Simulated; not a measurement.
# C₂H₈ClNO₂Ti: one species, many methods

The task here is to estimate one member of a computed series from the others.

The runs use an electronic-structure code, Gaussian basis; functionals in def2-TZVPP, the program's frozen cores in correlated methods.

The runs, in order: LDA (SPW92), PBE-D4, revPBE-D4, BLYP-D4, r2SCAN-D4, B97M-V, PBE0-D4, B3LYP-D4, r2SCANh-D4, r2SCAN0-D4, HSE06-D4, BHLYP-D4, CAM-B3LYP-D4, LC-ωPBE, ωB97X-V, ωB97M-V, B2PLYP, PBE-QIDH; CCSD(T)/def2-SVP; CCSD(T)/def2-TZVPP; MP2/def2-QZVPP; extrapolation to the limit; RPA on PBE.

## Structure used throughout

The geometry comes from an earlier relaxation with PBE0-D4 in a triple-zeta def2 set; it is a stationary point, not always the lowest conformer.

SMILES `C[NH][Ti]([OH])([Cl])[O]C`, 15 atoms, charge 0, spin multiplicity 1.

Atoms are counted from 1 here; the program's logs count them from 0.

Bond lengths: C1–N2 1.442 Å, C1–H8 1.092 Å, C1–H9 1.096 Å, C1–H10 1.096 Å, N2–Ti3 1.862 Å, N2–H11 1.013 Å, Ti3–O4 1.789 Å, Ti3–Cl5 2.243 Å, Ti3–O6 1.759 Å, O4–H12 0.956 Å, O6–C7 1.390 Å, C7–H13 1.095 Å, C7–H14 1.094 Å, C7–H15 1.095 Å. Angles: N2–C1–H8 109.9°, N2–C1–H9 112.0°, N2–C1–H10 111.8°, H8–C1–H9 107.5°, H8–C1–H10 107.2°, H9–C1–H10 108.2°, C1–N2–Ti3 128.9°, C1–N2–H11 113.1°, Ti3–N2–H11 117.9°, N2–Ti3–O4 107.1°, N2–Ti3–Cl5 108.7°, N2–Ti3–O6 109.0°, O4–Ti3–Cl5 111.1°, O4–Ti3–O6 115.7°, Cl5–Ti3–O6 105.1°, Ti3–O4–H12 138.5°, Ti3–O6–C7 161.3°, O6–C7–H13 110.2° and more.

Set-up of the first run:

Input file in.yaml:

```yaml
crystal:
  periodic: [false, false, false]
  atoms:
    - {symbol: C, position_ang: [-1.649138, 1.566339, 0.141232]}
    - {symbol: N, position_ang: [-1.298885, 0.591086, -0.861878]}
    - {symbol: Ti, position_ang: [0.276426, -0.384175, -1.044254]}
    - {symbol: O, position_ang: [-0.071275, -1.743262, -2.155140]}
    - {symbol: Cl, position_ang: [1.860841, 0.961647, -1.887231]}
    - {symbol: O, position_ang: [0.858599, -0.834423, 0.553302]}
    - {symbol: C, position_ang: [1.619070, -0.866746, 1.716043]}
    - {symbol: H, position_ang: [-0.845359, 1.649875, 0.876039]}
    - {symbol: H, position_ang: [-2.562465, 1.290181, 0.681297]}
    - {symbol: H, position_ang: [-1.796443, 2.561862, -0.293638]}
    - {symbol: H, position_ang: [-2.021772, 0.460127, -1.559338]}
    - {symbol: H, position_ang: [0.133418, -2.674211, -2.234393]}
    - {symbol: H, position_ang: [1.051380, -0.443799, 2.551254]}
    - {symbol: H, position_ang: [1.885948, -1.898983, 1.962917]}
    - {symbol: H, position_ang: [2.537756, -0.286318, 1.583088]}
basis:
  gaussian: {orbitals: def2-TZVPP}
hamiltonian: {xc: lda}
output: {orbitals: {seedname: orbitals}}
```

Among the steps run: LDA; PBE-D4 (GGA); revPBE-D4 (GGA); BLYP-D4 (GGA); r2SCAN-D4 (meta-GGA); B97M-V (meta-GGA); PBE0-D4 (hybrid); B3LYP-D4 (hybrid); r2SCANh-D4 (hybrid); r2SCAN0-D4 (hybrid); HSE06-D4 (hybrid); BHLYP-D4 (hybrid); CAM-B3LYP-D4 (range-separated); LC-ωPBE (range-separated); ωB97X-V (range-separated); ωB97M-V (range-separated); B2PLYP (double hybrid); PBE-QIDH (double hybrid).

One of the session's tables, all rows but one given; the rest of the session is left out.

```
  functional  HOMO (eV)  gap (eV)
 LDA (SPW92)      -5.80      3.28
      PBE-D4      -5.65      3.34
   revPBE-D4      -5.60      3.36
     BLYP-D4      -5.54      3.32
   r2SCAN-D4      -5.92      3.69
      B97M-V      -6.02      3.75
     PBE0-D4      -6.98      5.63
    B3LYP-D4      -6.76      5.14
  r2SCANh-D4      -6.42      4.56
  r2SCAN0-D4      -7.17      5.89
    HSE06-D4      -6.58      4.85
    BHLYP-D4      -8.22      8.01
CAM-B3LYP-D4      -8.35      8.11
     LC-ωPBE          ?         ?
     ωB97X-V      -9.35     10.21
     ωB97M-V      -9.25     10.09
```

Estimate the missing values for LC-ωPBE.

The run gave: HOMO (eV): -9.69; gap (eV): 10.59. In the column «HOMO (eV)» it is the lowest.

Cost: 22 of the runs behind this (inputs of 15 atoms) took 3.9 to 45 s of wall time each (median 6 s), on one NVIDIA H100 GPU, with 3 threads (processor not recorded). For example: BLYP-D4/def2-TZVPP single point, 3.9 s; B97M-V/def2-TZVPP single point, 4.7 s; r2SCAN0-D4/def2-TZVPP single point, 5.5 s; wB97X-V/def2-TZVPP single point, 6.5 s; B3LYP-D4/def2-TZVPP single point, 7 s; MP2/def2-QZVPP single point, 45 s. Each time covers all that its run computed. Some GPUs were shared, and the program was a development build.
